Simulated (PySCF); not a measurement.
# C₄H₇O₃−: runs on many settings, part 2 of 2

PySCF 2.14.0. Atoms count from 0. The steps go on from the part before.

## Step 5: Spin-spin couplings: PBE0/6-31G

The job: settings as JSON, then the geometry in Å.

```
{"job": {"kind": "j", "xc": "PBE0", "basis": "6-31G"}, "charge": -1, "multiplicity": 1}
C      2.362537    -0.459888    -0.084340
O      1.302052     0.291138     0.416717
C      0.041002    -0.128281    -0.109779
C     -1.087118     0.704412     0.450471
C     -2.505300     0.239568    -0.135194
O     -2.479677    -0.702255    -0.935676
O     -3.468526     0.886202     0.288905
H      2.437385    -0.375375    -1.179255
H      3.276666    -0.073024     0.368711
H      2.258009    -1.526713     0.165870
H      0.055964    -0.042472    -1.205801
H     -0.122750    -1.187802     0.134196
H     -1.125202     0.616298     1.538044
H     -0.945722     1.757718     0.200247
```

Level: PBE0/6-31G indirect spin-spin coupling, non-relativistic, gas phase.

What it wrote:

```text
coarse grid: 11944 points
cycle   1  E = -381.5648779317  dE =  1.113e+00  |g| = 1.165e+00  |ddm| = 3.613e+00
cycle   2  E = -381.2284317447  dE =  3.364e-01  |g| = 1.787e+00  |ddm| = 3.631e+00
cycle   3  E = -381.8377036931  dE = -6.093e-01  |g| = 1.317e-01  |ddm| = 2.418e+00
cycle   4  E = -381.8419004177  dE = -4.197e-03  |g| = 4.615e-02  |ddm| = 1.988e-01
cycle   5  E = -381.8423176383  dE = -4.172e-04  |g| = 2.269e-02  |ddm| = 6.893e-02
cycle   6  E = -381.8424141387  dE = -9.650e-05  |g| = 6.680e-03  |ddm| = 2.658e-02
cycle   7  E = -381.8424229050  dE = -8.766e-06  |g| = 1.602e-03  |ddm| = 8.049e-03
final grid: 116064 points
cycle   8  E = -381.7814490715  dE = -3.420e-06  |g| = 1.215e-02  |ddm| = 2.218e-02
cycle   9  E = -381.7814106479  dE =  3.842e-05  |g| = 1.854e-02  |ddm| = 2.955e-02
cycle  10  E = -381.7814796467  dE = -6.900e-05  |g| = 1.373e-03  |ddm| = 1.825e-02
cycle  11  E = -381.7814800507  dE = -4.040e-07  |g| = 3.557e-04  |ddm| = 1.531e-03
cycle  12  E = -381.7814800745  dE = -2.387e-08  |g| = 9.407e-05  |ddm| = 4.432e-04
cycle  13  E = -381.7814800763  dE = -1.781e-09  |g| = 2.168e-05  |ddm| = 1.120e-04
cycle  14  E = -381.7814800764  dE = -1.003e-10  |g| = 7.074e-06  |ddm| = 2.701e-05
converged SCF energy = -381.7814800764

Indirect spin-spin couplings (Hz)
  i      j    bonds     total        FC       PSO       DSO        SD
  0 C    1 O    1     23.026    22.912     0.242    -0.128         -
  0 C    2 C    2     -2.523    -2.190    -0.311    -0.022         -
  0 C    3 C    3      3.518     3.619    -0.019    -0.082         -
  0 C    4 C    4      0.316     0.337     0.018    -0.039         -
  0 C    6 O    5     -0.276    -0.291    -0.014     0.030         -
  0 C    7 H    1    144.630   143.187     0.575     0.867         -
  0 C    8 H    1    146.923   145.479     0.603     0.841         -
  0 C    9 H    1    144.630   143.187     0.575     0.867         -
  0 C   10 H    3      2.135     2.161    -0.038     0.012         -
  0 C   11 H    3      2.126     2.152    -0.038     0.012         -
  0 C   12 H    4     -0.669    -0.468     0.091    -0.292         -
  0 C   13 H    4     -0.669    -0.467     0.091    -0.292         -
  1 O    2 C    1     20.229    21.056    -0.675    -0.151         -
  1 O    3 C    2     -3.638    -3.710     0.092    -0.020         -
  1 O    4 C    3     -4.292    -4.323     0.017     0.014         -
  1 O    7 H    2     -3.806    -3.216    -0.711     0.121         -
  1 O    8 H    2    -11.721   -11.147    -0.654     0.080         -
  1 O    9 H    2     -3.803    -3.213    -0.712     0.121         -
  1 O   10 H    2     -2.897    -2.595    -0.351     0.049         -
  1 O   11 H    2     -2.901    -2.599    -0.351     0.049         -
  1 O   12 H    3     -1.226    -1.049    -0.119    -0.058         -
  1 O   13 H    3     -1.227    -1.050    -0.119    -0.058         -
  2 C    3 C    1     51.058    51.649    -0.849     0.258         -
  2 C    4 C    2      0.574     0.511    -0.019     0.082         -
  2 C    5 O    3     -0.721    -0.820     0.132    -0.033         -
  2 C    6 O    3     -1.414    -1.423    -0.029     0.037         -
  2 C    7 H    3      1.807     1.853    -0.076     0.029         -
  2 C    8 H    3      9.786    10.267     0.085    -0.566         -
  2 C    9 H    3      1.815     1.861    -0.076     0.029         -
  2 C   10 H    1    157.499   156.108     0.177     1.214         -
  2 C   11 H    1    157.530   156.139     0.177     1.213         -
  2 C   12 H    2     -5.438    -5.396    -0.034    -0.008         -
  2 C   13 H    2     -5.443    -5.401    -0.035    -0.007         -
  3 C    4 C    1     46.863    47.024    -0.480     0.320         -
  3 C    5 O    2     -7.003    -7.640     0.631     0.005         -
  3 C    6 O    2     -8.299    -9.246     0.944     0.003         -
  3 C    7 H    4     -0.361    -0.220     0.086    -0.227         -
  3 C    9 H    4     -0.362    -0.220     0.086    -0.227         -
  3 C   10 H    2     -4.401    -4.467     0.060     0.006         -
  3 C   11 H    2     -4.392    -4.458     0.061     0.006         -
  3 C   12 H    1    149.824   147.640     1.084     1.100         -
  3 C   13 H    1    149.809   147.624     1.084     1.100         -
  4 C    5 O    1     24.084    14.219    10.034    -0.170         -
  4 C    6 O    1     23.946    14.088    10.023    -0.165         -
  4 C   10 H    3      0.817     0.764    -0.149     0.202         -
  4 C   11 H    3      0.815     0.763    -0.149     0.202         -
  4 C   12 H    2     -6.064    -6.218    -0.074     0.228         -
  4 C   13 H    2     -6.056    -6.210    -0.073     0.227         -
  5 O   12 H    3      0.213    -0.155     0.166     0.202         -
  5 O   13 H    3      0.213    -0.155     0.166     0.202         -
  6 O   10 H    4      0.296     0.088     0.055     0.153         -
  6 O   11 H    4      0.296     0.088     0.055     0.153         -
  6 O   12 H    3     -0.161    -0.375     0.202     0.012         -
  6 O   13 H    3     -0.160    -0.374     0.202     0.012         -
  7 H    8 H    2    -16.347   -14.941     0.953    -2.359         -
  7 H    9 H    2    -14.261   -13.057     0.908    -2.112         -
  7 H   10 H    4      1.079     0.157    -0.744     1.666         -
  7 H   11 H    4      0.477     0.849     0.161    -0.533         -
  7 H   12 H    5     -0.746     0.067     0.465    -1.279         -
  7 H   13 H    5     -0.424    -0.014     0.181    -0.592         -
  8 H    9 H    2    -16.346   -14.941     0.953    -2.359         -
  8 H   10 H    4     -1.844    -0.642     0.539    -1.742         -
  8 H   11 H    4     -1.843    -0.641     0.539    -1.741         -
  8 H   12 H    5     -0.700    -0.083     0.268    -0.885         -
  8 H   13 H    5     -0.700    -0.083     0.268    -0.885         -
  9 H   10 H    4      0.479     0.849     0.160    -0.530         -
  9 H   11 H    4      1.082     0.160    -0.744     1.665         -
  9 H   12 H    5     -0.426    -0.014     0.183    -0.595         -
  9 H   13 H    5     -0.746     0.067     0.465    -1.279         -
 10 H   11 H    2    -14.951   -14.456     0.723    -1.218         -
 10 H   12 H    3     11.049    12.620     0.971    -2.542         -
 10 H   13 H    3      5.081     5.060     0.027    -0.005         -
 11 H   12 H    3      5.065     5.047     0.029    -0.011         -
 11 H   13 H    3     11.042    12.613     0.971    -2.542         -
 12 H   13 H    2    -19.021   -18.491     1.073    -1.603         -
```

Wall time 6.7 s (1 thread of Arm Neoverse V1, shared host); peak memory 0.56 GiB.

This basis has no tight s functions, so the Fermi-contact terms are rough.

Key values: J(C2,H10) 157.5 Hz, J(C3,H12) 149.8 Hz, J(C0,H7) 145.4 Hz (means over like pairs).

## Step 6: Shielding tensors: PBE0/MINI

Settings changed since step 5:

```diff
@@ -1,2 +1,2 @@
-{"job": {"kind": "j", "xc": "PBE0", "basis": "6-31G"}, "charge": -1, "multiplicity": 1}
+{"job": {"kind": "nmr", "xc": "PBE0", "basis": "MINI", "pop": false, "scf": {"conv": 1e-08, "guess": "atom"}}, "charge": -1, "multiplicity": 1}
 C      2.362537    -0.459888    -0.084340
```

Method: GIAO PBE0/MINI NMR shielding, non-relativistic, gas phase.

What it wrote:

```text
final grid: 116064 points
cycle   1  E = -378.8475143442  dE =  1.916e+00  |g| = 6.691e-01  |ddm| = 5.315e+00
cycle   2  E = -378.8046242213  dE =  4.289e-02  |g| = 8.337e-01  |ddm| = 2.397e+00
cycle   3  E = -379.0037213325  dE = -1.991e-01  |g| = 9.835e-02  |ddm| = 1.392e+00
cycle   4  E = -379.0056568087  dE = -1.935e-03  |g| = 6.192e-02  |ddm| = 2.411e-01
cycle   5  E = -379.0066354533  dE = -9.786e-04  |g| = 2.711e-02  |ddm| = 1.218e-01
cycle   6  E = -379.0068643690  dE = -2.289e-04  |g| = 2.195e-03  |ddm| = 4.440e-02
cycle   7  E = -379.0068657425  dE = -1.373e-06  |g| = 8.298e-04  |ddm| = 4.316e-03
cycle   8  E = -379.0068659480  dE = -2.056e-07  |g| = 7.041e-05  |ddm| = 1.290e-03
cycle   9  E = -379.0068659500  dE = -1.937e-09  |g| = 2.040e-05  |ddm| = 2.012e-04
converged SCF energy = -379.0068659500

GIAO shielding tensors (ppm)
atom      isotropic    diamagn.    paramagn.     s11        s22        s33       span
  0 C      167.411     240.687     -73.276    141.791    144.945    215.498     73.707
  1 O      392.024     372.833      19.191    351.401    389.930    434.742     83.341
  2 C      156.116     236.925     -80.809    126.368    138.994    202.986     76.618
  3 C      198.209     235.957     -37.748    185.712    196.283    212.632     26.919
  4 C      134.654     244.595    -109.940     44.617    137.290    222.056    177.438
  5 O      -59.375     389.038    -448.413   -333.922   -190.351    346.148    680.070
  6 O      -60.885     387.237    -448.122   -329.692   -194.862    341.900    671.592
  7 H       28.664      26.114       2.549     24.516     26.359     35.117     10.601
  8 H       28.274      27.807       0.467     23.235     25.284     36.302     13.066
  9 H       28.664      26.099       2.564     24.517     26.359     35.116     10.599
 10 H       28.270      25.098       3.172     23.189     29.652     31.968      8.779
 11 H       28.269      25.070       3.198     23.188     29.647     31.972      8.784
 12 H       28.917      27.561       1.356     23.039     28.699     35.013     11.974
 13 H       28.916      27.583       1.333     23.038     28.697     35.013     11.974
```

It took 3.3 s on 1 thread of Arm Neoverse V1, shared host; peak memory 0.51 GiB.

In short: δ C4 92.1, C2 70.6, C0 59.3, C3 28.5, H10 2.45, H7 2.19 ppm (means over like atoms).

## Step 7: Run by run: spin-spin couplings

Couplings (Hz), each a mean over the pairs like the one named, with basis size and wall time:

```tsv
run	C2–H10	C0–H7	C3–H12	C2–C3	C3–C4	C0–O1	O1–C2	functions	time
HSE06/def2-SVPD	176.4	171.2	163.4	87.8	86.0	22.5	21.4	205	44 s
PBE0/6-31G	157.5	145.4	149.8	51.1	46.9	23.0	20.2	77	6.7 s
```

## Step 8: Comparing the runs: NMR shifts

Isotropic shieldings (ppm) of some atoms, chosen among heavy atoms and hydrogens apart, means over like atoms, with basis size and wall time:

```tsv
run	C4	C2	C3	H10	H12	O5	O1	functions	time
HF/Sadlej pVTZ	24.6	128.1	161.5	28.92	30.44	53.5	337.2	231	17 s
wB97X/3-21G in benzene	63.4	142.1	173.4	29.95	31.29	53.1	340.1	77	6.2 s
PBE0/MINI	134.7	156.1	198.2	28.27	28.92	-60.1	392.0	42	3.3 s
```

## Step 9: Summary of results

This closing draws on all 2 parts.

| quantity | value |
| --- | --- |
| largest coupling of the table (HSE06/def2-SVPD) | 1J(C,H) C2–H10, 176.4 Hz (mean over like pairs) |
| 13C shifts against TMS (HF/Sadlej pVTZ) | 178.1, 74.6, 54.8, 41.2 ppm |
| 1H shifts against TMS (HF/Sadlej pVTZ, means over atoms taken as alike) | 3.61, 3.39, 2.09 ppm |
| 17O shifts against H2O (HF/Sadlej pVTZ, means over atoms taken as alike) | 283.6, -0.1 ppm |
| range of J(C2,H10), mean over like pairs | 157.5 to 176.4 Hz |
| range of the shielding of C4 (minimal bases aside) | 24.6 to 63.4 ppm |
| property runs in this session | 5, of which 0 failed and 1 gave unsound results |

What this shows: Single values in the summary come from the first sound run of each kind (HSE06/def2-SVPD; HF/Sadlej pVTZ), which need not be the best level. Of the pairs tabulated at HSE06/def2-SVPD, C2–H10 (mean over like pairs) couples most strongly (176.4 Hz; Fermi contact 175.4 Hz). Couplings across rotatable bonds belong to this one conformer; where others are populated, the observed values are averages, and the simulated multiplets take (2 J gauche + J anti)/3 across rotating chain bonds. At HF/Sadlej pVTZ: The largest span, 422 ppm, is at O5, O6, where the paramagnetic term is -329 ppm. The coupling C2–H10, as a mean over pairs of its kind, runs from 157.5 Hz (PBE0/6-31G) to 176.4 Hz (HSE06/def2-SVPD). Leaving out the minimal-basis runs, which are unusable for shieldings: Across the 2 runs the shielding of C4 moves most, between 24.6 (HF/Sadlej pVTZ) and 63.4 ppm (wB97X/3-21G in benzene). Couplings from bases without tight functions are rough. At PBE0/MINI the HOMO lies above zero (+0.13 eV), mostly from the minimal basis; counter-ions and solvent are missing.

